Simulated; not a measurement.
# BeBC4: what a guessed cell relaxes into, part 2 of 3

Aim: relax a trial structure of BeBC4 and see where it ends.

DFT PBE, scalar-relativistic, plane waves, PAW.

### Step 4. A loose first relaxation

The input, input.yaml:

```yaml
crystal:
  lattice:
    - [3.37198023, 0.0, 0.0]
    - [0.0, 3.37198023, 0.0]
    - [0.0, 0.0, 5.11652091]
  atoms:
    - { symbol: Be, position: [0.0, 0.0, 0.5] }
    - { symbol: B, position: [0.5, 0.5, 0.5] }
    - { symbol: C, position: [0.0, 0.5, 0.25740698] }
    - { symbol: C, position: [0.5, 0.0, 0.25740698] }
    - { symbol: C, position: [0.0, 0.5, 0.74259302] }
    - { symbol: C, position: [0.5, 0.0, 0.74259302] }
basis:
  ecutwfc: 420
kpoints:
  mp_grid: { grid: [6, 6, 4] }
hamiltonian:
  xc: pbe
scf:
  occupations: { method: gaussian, width: 0.1 }
  lower_state_search: "off"
output:
  forces: true
  stress: true
  eigenvalues: true
relax:
  adjacent_minimum: "off"
  f_tol: 0.04
  max_steps: 70
  cell: { stress_tol: 0.4 }
```

Command:

```sh
dft run input.yaml --threads 1 --pin off --max-ram 2560MiB --backend cpu --events-out ev --progress --plain --runs-dir out
```

Standard output:

```text
Warning: RAYON_NUM_THREADS=1 ignored (pool sized by the plan → 1); use --threads N
Engine: dft, x86_64-unknown-linux-gnu
Pseudopotentials: kind: paw
Pseudopotential: Be, paw, valence charge 2, recommended cutoff 420 eV (normal), Be.paw
Pseudopotential: B, paw, valence charge 3, recommended cutoff 420 eV (normal), B.paw
Pseudopotential: C, paw, valence charge 4, recommended cutoff 420 eV (normal), C.paw
Functional definition: PBE
  parameter kappa = 0.804
  parameter beta = 0.06672455060314922
  exchange = pbe_x(kappa = kappa, mu = beta*pi^2/3)
  correlation = pbe_c(beta = beta)
Crystal: 6 atoms, lattice volume = 58.176 Å³
Basis set: ecut = 420 eV, 1129 PW (Γ), exchange–correlation on 48×48×72 points (8 copies of the dense FFT grid, shifted against one another)
Bands: 17, of which v1, the nominal top of the filled ones, is band 11 counted from 1 (10 counted from 0)
Symmetry: 16 space group operations
Space group: P4/mmm (ITA 123), of the structure as read, at distance tolerance 3.9e-5 Å
k-points: 30 of 144
Non-local potential: Be, projectors of the file, l = 0: 2, l = 1: 2, l = 2: 1
Non-local potential: B, projectors of the file, l = 0: 2, l = 1: 2, l = 2: 1
Non-local potential: C, projectors of the file, l = 0: 2, l = 1: 2, l = 2: 1
PAW form: soft (Blöchl's): semilocal exchange-correlation on the pseudo side does not see the compensation charge
PAW one-centre angular grid: Be, 110 points (default); XC on 64 Gauss nodes
PAW one-centre angular grid: B, 110 points (default); XC on 64 Gauss nodes
PAW one-centre angular grid: C, 110 points (default); XC on 64 Gauss nodes
Initial density: superposition of atomic densities (neutral atoms: chi_scale 0, normalization atom), corrected by the library's trained network
Initial wavefunctions: pseudopotential atomic-orbital guess
Functional: x = pbe(κ = 0.804, μ = 0.2195149727645171), c = pbe(β = 0.06672455060314922)
SCF iter   1: F=—  HF=-1234.927510 eV  |F-HF|=—  |Δ(HF+E_count)|=         —  Δρ=7.95e-3  dr2=2.10e-2  ethr=1.77e-3  ⟨swp⟩=6.2  Hψ=2841  notcnv=0
preconditioner: auto → Kerker (q_TF=auto, 2.302 Å⁻¹)  [metal: Δε(μ)=0.058 eV  Ē_g=8.653 eV  σ=0.100 eV  W_gap=0.31  n_scr=14 (ndim 8)  ℏωp=22.3 eV  f_vac=0.001  D(μ)=1.78/eV (n_scr^D=14)]
SCF iter   2: F=—  HF=-1234.924692 eV  |F-HF|=—  |Δ(HF+E_count)|=   2.82e-3  Δρ=4.15e-3  dr2=5.52e-3  ethr=9.98e-5  ⟨swp⟩=1.0  Hψ=750  notcnv=0
SCF iter   3: F=—  HF=-1234.924283 eV  |F-HF|=—  |Δ(HF+E_count)|=   4.09e-4  Δρ=4.59e-4  dr2=1.39e-4  ethr=2.63e-5  ⟨swp⟩=2.3  Hψ=728  notcnv=0
SCF iter   4: F=—  HF=-1234.924331 eV  |F-HF|=—  |Δ(HF+E_count)|=   4.72e-5  Δρ=1.21e-4  dr2=7.89e-6  ethr=6.60e-7  ⟨swp⟩=2.3  Hψ=734  notcnv=0
SCF iter   5: F=—  HF=-1234.924350 eV  |F-HF|=—  |Δ(HF+E_count)|=   1.95e-5  Δρ=3.78e-5  dr2=9.21e-7  ethr=3.76e-8  ⟨swp⟩=2.4  Hψ=757  notcnv=0
SCF iter   6: F=-1234.924351 eV  HF=-1234.924351 eV  |F-HF|=2.19e-8  |Δ(HF+E_count)|=   7.35e-7  Δρ=7.87e-6  dr2=7.28e-8  ethr=4.76e-10  ⟨swp⟩=6.1  Hψ=2440  notcnv=0
SCF 1 converged in 6 iterations: F = -1234.924351 eV  dr2 = 7.28e-8
relax step   1: F+E_penalty+E_count = -1234.92435074 eV  Δ(F+E_penalty+E_count) = +0.000e0 eV  max|allowed force component| = 1.263e0 eV/Å  Δτ_max = 0.0000 Å  P = -25.656 GPa  Ω = 58.176 Å³  (6 SCF iters, dr2 threshold 1.00e-7 eV, accepted)
Crystal: 6 atoms, lattice volume = 52.824 Å³
Basis set: ecut = 420 eV, 1041 PW (Γ), exchange–correlation on 48×48×72 points (8 copies of the dense FFT grid, shifted against one another)
Initial density: handed on by an earlier stage of this run
Initial wavefunctions: those handed on with the density
iter 1 solved again at ethr=2.30e-4 eV; its pass at ethr=3.10e-3 eV (dr2=4.82e-2 eV) is discarded
SCF iter   1: F=—  HF=-1235.841475 eV  |F-HF|=—  |Δ(HF+E_count)|=         —  Δρ=7.00e-3  dr2=5.00e-2  ethr=2.30e-4  ⟨swp⟩=1.1  Hψ=3627  notcnv=0
preconditioner: auto → Kerker (q_TF=auto, 2.340 Å⁻¹)  [metal: Δε(μ)=0.049 eV  Ē_g=9.308 eV  σ=0.100 eV  W_gap=0.26  n_scr=14 (ndim 8)  ℏωp=23.4 eV  f_vac=0.000  D(μ)=2.27/eV (n_scr^D=20)]
SCF iter   2: F=—  HF=-1235.832012 eV  |F-HF|=—  |Δ(HF+E_count)|=   9.46e-3  Δρ=3.73e-3  dr2=1.84e-2  ethr=2.30e-4  ⟨swp⟩=1.0  Hψ=511  notcnv=0
SCF iter   3: F=—  HF=-1235.827063 eV  |F-HF|=—  |Δ(HF+E_count)|=   4.95e-3  Δρ=1.19e-3  dr2=1.66e-3  ethr=8.76e-5  ⟨swp⟩=2.5  Hψ=803  notcnv=0
SCF iter   4: F=—  HF=-1235.827181 eV  |F-HF|=—  |Δ(HF+E_count)|=   1.19e-4  Δρ=3.24e-4  dr2=7.71e-5  ethr=7.92e-6  ⟨swp⟩=2.0  Hψ=711  notcnv=0
SCF iter   5: F=—  HF=-1235.827128 eV  |F-HF|=—  |Δ(HF+E_count)|=   5.39e-5  Δρ=7.13e-5  dr2=2.48e-6  ethr=3.67e-7  ⟨swp⟩=2.1  Hψ=703  notcnv=0
SCF iter   6: F=-1235.827134 eV  HF=-1235.827134 eV  |F-HF|=2.32e-7  |Δ(HF+E_count)|=   6.33e-6  Δρ=1.33e-5  dr2=9.23e-8  ethr=2.86e-9  ⟨swp⟩=6.8  Hψ=2467  notcnv=0
SCF 2 converged in 6 iterations: F = -1235.827134 eV  dr2 = 9.23e-8
relax step   2: F+E_penalty+E_count = -1235.82713416 eV  Δ(F+E_penalty+E_count) = -9.028e-1 eV  max|allowed force component| = 6.980e-1 eV/Å  Δτ_max = 0.0153 Å  P = -19.392 GPa  Ω = 52.824 Å³  energy of the carried Pulay correction = +1.022e-2 eV  (6 SCF iters, dr2 threshold 6.00e-7 eV, accepted)
Crystal: 6 atoms, lattice volume = 48.289 Å³
Basis set: ecut = 420 eV, 943 PW (Γ), exchange–correlation on 48×48×72 points (8 copies of the dense FFT grid, shifted against one another)
iter 1 solved again at ethr=3.10e-4 eV; its pass at ethr=3.10e-3 eV (dr2=6.52e-2 eV) is discarded
SCF iter   1: F=—  HF=-1236.434762 eV  |F-HF|=—  |Δ(HF+E_count)|=         —  Δρ=8.14e-3  dr2=6.67e-2  ethr=3.10e-4  ⟨swp⟩=1.1  Hψ=3627  notcnv=0
preconditioner: auto → Kerker (q_TF=auto, 2.375 Å⁻¹)  [metal: Δε(μ)=0.029 eV  Ē_g=9.963 eV  σ=0.100 eV  W_gap=0.16  n_scr=14 (ndim 8)  ℏωp=24.5 eV  f_vac=0.000  D(μ)=2.32/eV (n_scr^D=20)]
SCF iter   2: F=—  HF=-1236.422995 eV  |F-HF|=—  |Δ(HF+E_count)|=   1.18e-2  Δρ=4.50e-3  dr2=2.50e-2  ethr=3.10e-4  ⟨swp⟩=1.0  Hψ=510  notcnv=0
SCF iter   3: F=—  HF=-1236.416059 eV  |F-HF|=—  |Δ(HF+E_count)|=   6.94e-3  Δρ=1.37e-3  dr2=1.84e-3  ethr=1.19e-4  ⟨swp⟩=2.4  Hψ=722  notcnv=0
SCF iter   4: F=—  HF=-1236.416224 eV  |F-HF|=—  |Δ(HF+E_count)|=   1.65e-4  Δρ=4.22e-4  dr2=1.82e-4  ethr=8.78e-6  ⟨swp⟩=2.1  Hψ=763  notcnv=0
SCF iter   5: F=—  HF=-1236.416128 eV  |F-HF|=—  |Δ(HF+E_count)|=   9.67e-5  Δρ=9.19e-5  dr2=4.22e-6  ethr=8.65e-7  ⟨swp⟩=2.0  Hψ=697  notcnv=0
SCF iter   6: F=-1236.416132 eV  HF=-1236.416132 eV  |F-HF|=2.58e-7  |Δ(HF+E_count)|=   4.41e-6  Δρ=1.35e-5  dr2=7.32e-8  ethr=2.86e-9  ⟨swp⟩=6.9  Hψ=2500  notcnv=0
SCF 3 converged in 6 iterations: F = -1236.416132 eV  dr2 = 7.32e-8
relax step   3: F+E_penalty+E_count = -1236.41613230 eV  Δ(F+E_penalty+E_count) = -5.890e-1 eV  max|allowed force component| = 9.044e-2 eV/Å  Δτ_max = 0.0116 Å  P = -11.146 GPa  Ω = 48.289 Å³  energy of the carried Pulay correction = +1.969e-2 eV  (6 SCF iters, dr2 threshold 6.00e-7 eV, accepted)
[... from here on, the SCF cycles and remarks between the steps are left out ...]
relax step   4: F+E_penalty+E_count = -1236.82753869 eV  Δ(F+E_penalty+E_count) = -4.114e-1 eV  max|allowed force component| = 4.672e-1 eV/Å  Δτ_max = 0.0155 Å  P = -7.324 GPa  Ω = 45.323 Å³  energy of the carried Pulay correction = +2.634e-2 eV  (6 SCF iters, dr2 threshold 6.00e-7 eV, accepted)
relax step   5: F+E_penalty+E_count = -1237.41175298 eV  Δ(F+E_penalty+E_count) = -5.842e-1 eV  max|allowed force component| = 1.073e0 eV/Å  Δτ_max = 0.0362 Å  P = -7.337 GPa  Ω = 42.830 Å³  energy of the carried Pulay correction = +3.223e-2 eV  (6 SCF iters, dr2 threshold 6.00e-7 eV, accepted)
relax step   6: F+E_penalty+E_count = -1238.41952929 eV  Δ(F+E_penalty+E_count) = -1.008e0 eV  max|allowed force component| = 2.211e0 eV/Å  Δτ_max = 0.0481 Å  P = -8.291 GPa  Ω = 40.485 Å³  energy of the carried Pulay correction = +3.804e-2 eV  (6 SCF iters, dr2 threshold 6.00e-7 eV, accepted)
relax step   7: F+E_penalty+E_count = -1239.56788329 eV  Δ(F+E_penalty+E_count) = -1.148e0 eV  max|allowed force component| = 2.662e0 eV/Å  Δτ_max = 0.0604 Å  P = -1.344 GPa  Ω = 38.249 Å³  energy of the carried Pulay correction = +4.384e-2 eV  (6 SCF iters, dr2 threshold 6.00e-7 eV, accepted)
relax step   8: F+E_penalty+E_count = -1240.14623723 eV  Δ(F+E_penalty+E_count) = -5.784e-1 eV  max|allowed force component| = 2.390e0 eV/Å  Δτ_max = 0.1614 Å  P = +26.203 GPa  Ω = 36.379 Å³  energy of the carried Pulay correction = +4.890e-2 eV  (6 SCF iters, dr2 threshold 6.00e-7 eV, accepted)
relax step   9: F+E_penalty+E_count = -1240.35088556 eV  Δ(F+E_penalty+E_count) = -2.046e-1 eV  max|allowed force component| = 1.740e0 eV/Å  Δτ_max = 0.0544 Å  P = -8.496 GPa  Ω = 39.817 Å³  energy of the carried Pulay correction = +3.974e-2 eV  (6 SCF iters, dr2 threshold 6.00e-7 eV, accepted)
relax step  10: F+E_penalty+E_count = -1240.70567320 eV  Δ(F+E_penalty+E_count) = -3.548e-1 eV  max|allowed force component| = 3.342e-1 eV/Å  Δτ_max = 0.0754 Å  P = +1.015 GPa  Ω = 38.713 Å³  energy of the carried Pulay correction = +4.261e-2 eV  (6 SCF iters, dr2 threshold 6.00e-7 eV, accepted)
relax step  11: F+E_penalty+E_count = -1240.74684536 eV  Δ(F+E_penalty+E_count) = -4.117e-2 eV  max|allowed force component| = 4.332e-1 eV/Å  Δτ_max = 0.0374 Å  P = -0.089 GPa  Ω = 39.006 Å³  energy of the carried Pulay correction = +4.184e-2 eV  (6 SCF iters, dr2 threshold 6.00e-7 eV, accepted)
relax step  12: F+E_penalty+E_count = -1240.75443134 eV  Δ(F+E_penalty+E_count) = -7.586e-3 eV  max|allowed force component| = 3.609e-2 eV/Å  Δτ_max = 0.0126 Å  P = -1.651 GPa  Ω = 38.959 Å³  energy of the carried Pulay correction = +4.197e-2 eV  (6 SCF iters, dr2 threshold 6.00e-7 eV, accepted)
relax step  13: F+E_penalty+E_count = -1240.75695481 eV  Δ(F+E_penalty+E_count) = -2.523e-3 eV  max|allowed force component| = 3.435e-3 eV/Å  Δτ_max = 0.0001 Å  P = -0.797 GPa  Ω = 38.748 Å³  energy of the carried Pulay correction = +4.252e-2 eV  (6 SCF iters, dr2 threshold 6.00e-7 eV, accepted)
relax step  14: F+E_penalty+E_count = -1240.75809660 eV  Δ(F+E_penalty+E_count) = -1.142e-3 eV  max|allowed force component| = 2.935e-2 eV/Å  Δτ_max = 0.0007 Å  P = +0.123 GPa  Ω = 38.510 Å³  energy of the carried Pulay correction = +4.315e-2 eV  (6 SCF iters, dr2 threshold 6.00e-7 eV, accepted)
relax step  15: F+E_penalty+E_count = -1240.74605251 eV  Δ(F+E_penalty+E_count) = +1.204e-2 eV  max|allowed force component| = 2.886e-2 eV/Å  Δτ_max = 0.0000 Å  P = -0.265 GPa  Ω = 38.510 Å³  stress off target by 7.87e-1 GPa  SCF on the basis re-selected at this cell (its energy is not comparable with the rows above)  (6 SCF iters)
relax step  16: F+E_penalty+E_count = -1240.74619514 eV  Δ(F+E_penalty+E_count) = -1.426e-4 eV  max|allowed force component| = 1.005e-2 eV/Å  Δτ_max = 0.0001 Å  P = +0.005 GPa  Ω = 38.490 Å³  energy of the carried Pulay correction = +4.332e-5 eV  (6 SCF iters, dr2 threshold 6.00e-7 eV, accepted)
iter 1 solved again at ethr=4.57e-7 eV; its pass at ethr=3.10e-3 eV (dr2=9.60e-5 eV) is discarded
SCF iter   1: F=—  HF=-1240.746134 eV  |F-HF|=—  |Δ(HF+E_count)|=         —  Δρ=1.04e-5  dr2=5.41e-9  ethr=4.57e-7  ⟨swp⟩=2.8  Hψ=3932  notcnv=0
eigensolver tolerance schedule: the retry pair's looser diagonalisation over-reported the residual by 17740.23 of it (diagonalisation noise at an unbounded share of the residual, at the tolerance the schedule requests for it); recorded, not acted on — ethr = c·dr2/N_el stays at c = 1.0e-1
preconditioner: auto → none  [metal: Δε(μ)=0.088 eV  Ē_g=12.124 eV  σ=0.100 eV  W_gap=0.46  n_scr=6 (ndim 8)  ℏωp=27.4 eV  f_vac=0.000  D(μ)=1.09/eV (n_scr^D=6)]
SCF iter   2: F=—  HF=-1240.746087 eV  |F-HF|=—  |Δ(HF+E_count)|=   4.74e-5  Δρ=5.17e-6  dr2=1.47e-9  ethr=2.58e-11  ⟨swp⟩=3.0  Hψ=1052  notcnv=0
iter 3 did not close the SCF: its close was put off for the readings that it lacked (scf_convergence_deferred on its scf_iter line)
SCF iter   3: F=-1240.746087 eV  HF=-1240.746087 eV  |F-HF|=1.62e-10  |Δ(HF+E_count)|=   3.96e-9  Δρ=1.47e-6  dr2=2.53e-10  ethr=6.99e-12  ⟨swp⟩=2.1  Hψ=763  notcnv=0
iter 4 did not close the SCF: its close was put off for the readings that it lacked (scf_convergence_deferred on its scf_iter line)
SCF iter   4: F=-1240.746087 eV  HF=-1240.746087 eV  |F-HF|=2.05e-12  |Δ(HF+E_count)|=  2.59e-10  Δρ=2.11e-7  dr2=1.22e-11  ethr=1.21e-12  ⟨swp⟩=2.2  Hψ=768  notcnv=0
iter 5 did not close the SCF: its close was put off for the readings that it lacked (scf_convergence_deferred on its scf_iter line)
SCF iter   5: F=-1240.746087 eV  HF=-1240.746087 eV  |F-HF|=1.14e-12  |Δ(HF+E_count)|=  1.36e-12  Δρ=7.59e-8  dr2=2.41e-12  ethr=1.00e-12  ⟨swp⟩=1.0  Hψ=510  notcnv=0
iter 6 did not close the SCF: its close was put off for the readings that it lacked (scf_convergence_deferred on its scf_iter line)
SCF iter   6: F=-1240.746087 eV  HF=-1240.746087 eV  |F-HF|=2.27e-13  |Δ(HF+E_count)|=  4.55e-13  Δρ=1.22e-8  dr2=2.28e-14  ethr=1.00e-12  ⟨swp⟩=1.0  Hψ=510  notcnv=0
SCF iter   7: F=-1240.746087 eV  HF=-1240.746087 eV  |F-HF|=4.55e-13  |Δ(HF+E_count)|=  2.27e-13  Δρ=1.77e-9  dr2=1.10e-15  ethr=1.00e-12  ⟨swp⟩=1.0  Hψ=1140  notcnv=0
SCF 17 converged in 7 iterations: F = -1240.746087 eV  dr2 = 1.10e-15
relax step  17: F+E_penalty+E_count = -1240.74608706 eV  Δ(F+E_penalty+E_count) = +1.081e-4 eV  max|allowed force component| = 9.963e-3 eV/Å  Δτ_max = 0.0000 Å  P = +0.002 GPa  Ω = 38.490 Å³  stress off target by 8.90e-2 GPa  SCF on the basis re-selected at this cell (its energy is not comparable with the rows above)  (7 SCF iters)
basis re-selected at this cell: Δ(F+E_penalty+E_count) = +1.081e-4 eV, ΔP = -0.003 GPa vs the last step (what re-selecting the basis moved, of the pressure what is left beyond the Pulay correction that the steps carried, after the strain that the cell walked since its last selection, with what the two solves' SCF thresholds leave and, on support functions, any second-order correction that the steps lacked; it is no measure of the basis error at this ecutwfc). This SCF's stress stands 8.90e-2 GPa from its target on what of the cell is left free (relax.cell.stress_tol is 4.00e-1 GPa) and its largest allowed force component is 9.96e-3 eV/Å (relax.f_tol is 4.00e-2 eV/Å): within both
SCF converged after 7 iterations
Free energy (F): -1240.746087 eV
Harris-Foulkes:  -1240.746087 eV  (|F-HF|=4.55e-13)
Internal energy: -1240.740660 eV  (E = F + TS)
E sigma→0 (E₀):  -1240.743373 eV
Entropy (-TS):   -0.005427 eV (-0.905 meV/atom)
Fermi energy:    11.991271 eV
--- Per-component energies (eV) ---
  E_band       = 83.134419
  E_kinetic    = 416.062484
  E_local      = -249.364472  (includes V_loc(G=0)·N_el)
  E_nonlocal   = 124.421420
  E_hartree    = 56.799939
  E_xc         = -242.282334
  E_vxc        = -295.033082  (∫ρ·V_xc dr)
  E_paw        = -531.637418  (= ΣΔE_a)
  E_vpaw       = -26.551828  (= ΣTr[D̂ρ^β])
  E_aug_tail   = 0.000020  (compensation charges beyond the density's cutoff)
  E_ewald      = -814.740298
  E_smearing   = -0.005427  (= −TS)
  E_closure    = 0.000000  (closes the sum)
  Σ components = -1240.746087   (vs F -1240.746087, Δ=0.00e0)
--- Forces (eV/Å), atoms counted from 1 ---
  atom   1  Be     0.00000000     0.00000000     0.00000000
  atom   2  B     -0.00000000     0.00000000     0.00000000
  atom   3  C      0.00000000     0.00000000     0.00996306
  atom   4  C      0.00000000     0.00000000     0.00996306
  atom   5  C     -0.00000000     0.00000000    -0.00996306
  atom   6  C      0.00000000    -0.00000000    -0.00996306
  max |Σ_I F_I| component: 3.47e-18 eV/Å
--- Stress (GPa, compression-positive) ---
       -0.041687      -0.000000      -0.000000
       -0.000000      -0.041687       0.000000
       -0.000000       0.000000       0.089049
  P = ⅓ Tr σ = 0.0019 GPa (0.019 kbar)
--- Band table (eV; the first three rows and the last of 30) ---
  k-point 0: bands = ["-7.4400", "0.5569", "0.7442", "0.9038", "3.6755", "3.6755", "7.2709", "10.4920", "11.5827", "11.5827", "12.0497", "12.0497", "12.9223", "15.4181", "15.4181", "15.9589", "18.4069"]
  k-point 1: bands = ["-6.9735", "-2.5167", "0.7115", "4.2851", "4.2851", "4.6910", "6.2091", "8.9466", "8.9466", "11.9556", "12.6481", "12.6481", "13.1938", "15.1396", "16.6811", "16.6811", "18.7804"]
  k-point 2: bands = ["-6.0946", "-4.3800", "0.8903", "5.4530", "6.0725", "6.0725", "6.1024", "6.1024", "7.0775", "13.1987", "13.5470", "13.5470", "13.8363", "13.8502", "15.1748", "15.1748", "17.6738"]
  k-point 29: bands = ["-2.2479", "-2.2479", "-0.3018", "-0.3018", "2.0527", "2.2032", "2.7334", "5.4601", "10.7119", "10.7119", "14.9897", "15.0585", "18.5258", "18.7020", "18.9016", "19.0868", "19.0868"]
--- Relaxed structure (15 steps of the walk, 15 accepted, 2 SCFs on fresh bases) ---
  F+E_penalty+E_count = -1240.74608706 eV   max|allowed force component| = 9.963e-3 eV/Å   (the final SCF, on the basis selected at the relaxed cell)
  cell:  # Å, volume = 38.4903 Å³
    - [3.204653515570951, 2.1369158771476777e-33, 7.940103765030543e-33]
    - [4.315732065611976e-33, 3.204653515570951, -5.656542027743853e-34]
    - [1.350646597639968e-32, -8.58303239910906e-34, 3.74790999669054]
  atoms:
    - { symbol: Be, position: [2.2777310528807353e-33, 7.4124527518902825e-34, 0.49999999999999994] }
    - { symbol: B, position: [0.5, 0.5, 0.49999999999999994] }
    - { symbol: C, position: [-4.535917084815495e-34, 0.5, 0.19098685354128392] }
    - { symbol: C, position: [0.5, -6.763300899119421e-34, 0.19098685354128392] }
    - { symbol: C, position: [-1.3388849110873576e-33, 0.5, 0.809013146458716] }
    - { symbol: C, position: [0.5, -6.308160204408534e-34, 0.809013146458716] }
```

It took 45 s on 1 thread of Intel Xeon at 2.70GHz, shared host; peak memory 0.36 GiB.

Step by step:

```
step  energy from step 1 (eV/cell)  largest force component (eV/Å)  pressure (GPa)  volume (Å³)
   1                        0.0000                          1.2634          -25.66        58.18
   2                       -0.9028                          0.6980          -19.39        52.82
   3                       -1.4918                          0.0904          -11.15        48.29
   4                       -1.9032                          0.4672           -7.32        45.32
   5                       -2.4874                          1.0731           -7.34        42.83
   6                       -3.4952                          2.2113           -8.29        40.49
   7                       -4.6435                          2.6617           -1.34        38.25
   8                       -5.2219                          2.3895           26.20        36.38
   9                       -5.4265                          1.7398           -8.50        39.82
  10                       -5.7813                          0.3342            1.01        38.71
  11                       -5.8225                          0.4332           -0.09        39.01
  12                       -5.8301                          0.0361           -1.65        38.96
  13                       -5.8326                          0.0034           -0.80        38.75
  14                       -5.8337                          0.0294            0.12        38.51
  15                       -5.8217                          0.0289           -0.27        38.51
  16                       -5.8218                          0.0100            0.00        38.49
  17                       -5.8217                          0.0100            0.00        38.49
```

Step 1 is the start. Steps 15, 17 each repeat the geometry before them on a plane-wave basis chosen anew, so the energy can jump there without any move.

|  | before | after | change |
| --- | --- | --- | --- |
| a (Å) | 3.372 | 3.205 | -5.0 % |
| b (Å) | 3.372 | 3.205 | -5.0 % |
| c (Å) | 5.117 | 3.748 | -26.7 % |
| volume (Å³/atom) | 9.70 | 6.42 | -33.8 % |
| shortest distance (Å) | 2.094 | 1.432 | -31.6 % |
| space group (0.01 Å) | P4/mmm | P4/mmm | same |

Forces and stress were held to the start's 16 operations: a distortion of lower symmetry was not tested.

### Step 5. Spin check on a coarse mesh

The input, input.yaml:

```yaml
crystal:
  lattice:
    - [3.2046535156, 0.0, 0.0]
    - [0.0, 3.2046535156, 0.0]
    - [0.0, 0.0, 3.7479099967]
  atoms:
    - { symbol: Be, position: [0.0, 0.0, 0.5] }
    - { symbol: B, position: [0.5, 0.5, 0.5] }
    - { symbol: C, position: [0.0, 0.5, 0.1909868535], spin: 1.0 }
    - { symbol: C, position: [0.5, 0.0, 0.1909868535], spin: 1.0 }
    - { symbol: C, position: [0.0, 0.5, 0.8090131465], spin: 1.0 }
    - { symbol: C, position: [0.5, 0.0, 0.8090131465], spin: 1.0 }
basis:
  ecutwfc: 420
kpoints:
  mp_grid: { grid: [6, 6, 4] }
hamiltonian:
  xc: pbe
scf:
  occupations: { method: gaussian, width: 0.1 }
  lower_state_search: "off"
output:
  forces: true
  stress: true
  eigenvalues: true
  populations: true
magnetization:
  spin_polarized: true
```

Command:

```sh
dft run input.yaml --threads 1 --pin off --max-ram 2560MiB --backend cpu --events-out ev --progress --plain --runs-dir out
```

Standard output, shortened:

```text
[...]
SCF converged after 17 iterations
Magnetization: -0.0000 μB (10.5000 up, 10.5000 down)
Absolute magnetization: 0.0000 μB (∫|ρ↑−ρ↓|, with the PAW one-centre terms)
Spin contamination: 0.0000 ħ² per cell (⟨S²⟩ above its minimum at these occupations)
[...]
--- Löwdin populations: 6 sites ---
  site symbol       q [e]    m [muB]
     0     Be      0.3401     0.0000
     1      B      2.9447     0.0000
     2      C      4.3451    -0.0000
     3      C      4.3451    -0.0000
     4      C      4.3451    -0.0000
     5      C      4.3451    -0.0000
  spilling = 0.015943 (of n_electrons = 21.000000)
```

Wall time 6.3 s (1 thread of Intel Xeon at 2.70GHz, shared host); peak memory 0.33 GiB.

Site by site:

| atom | Löwdin electrons |
| --- | --- |
| Be1 | 0.34 |
| B2 | 2.94 |
| C3 | 4.34 |
| C4 | 4.34 |
| C5 | 4.34 |
| C6 | 4.34 |

The Löwdin counts miss 0.34 of the 21 electrons, which the atomic orbitals do not span, so they are no charges.

The same cell is solved with trial moments on C. The largest site moment that stays is 0.00 μB and the cell's total 0.00 μB. The workflow keeps spin only above 0.25 μB on a site, so the next run goes without spin.

[end of part 2 of 3]
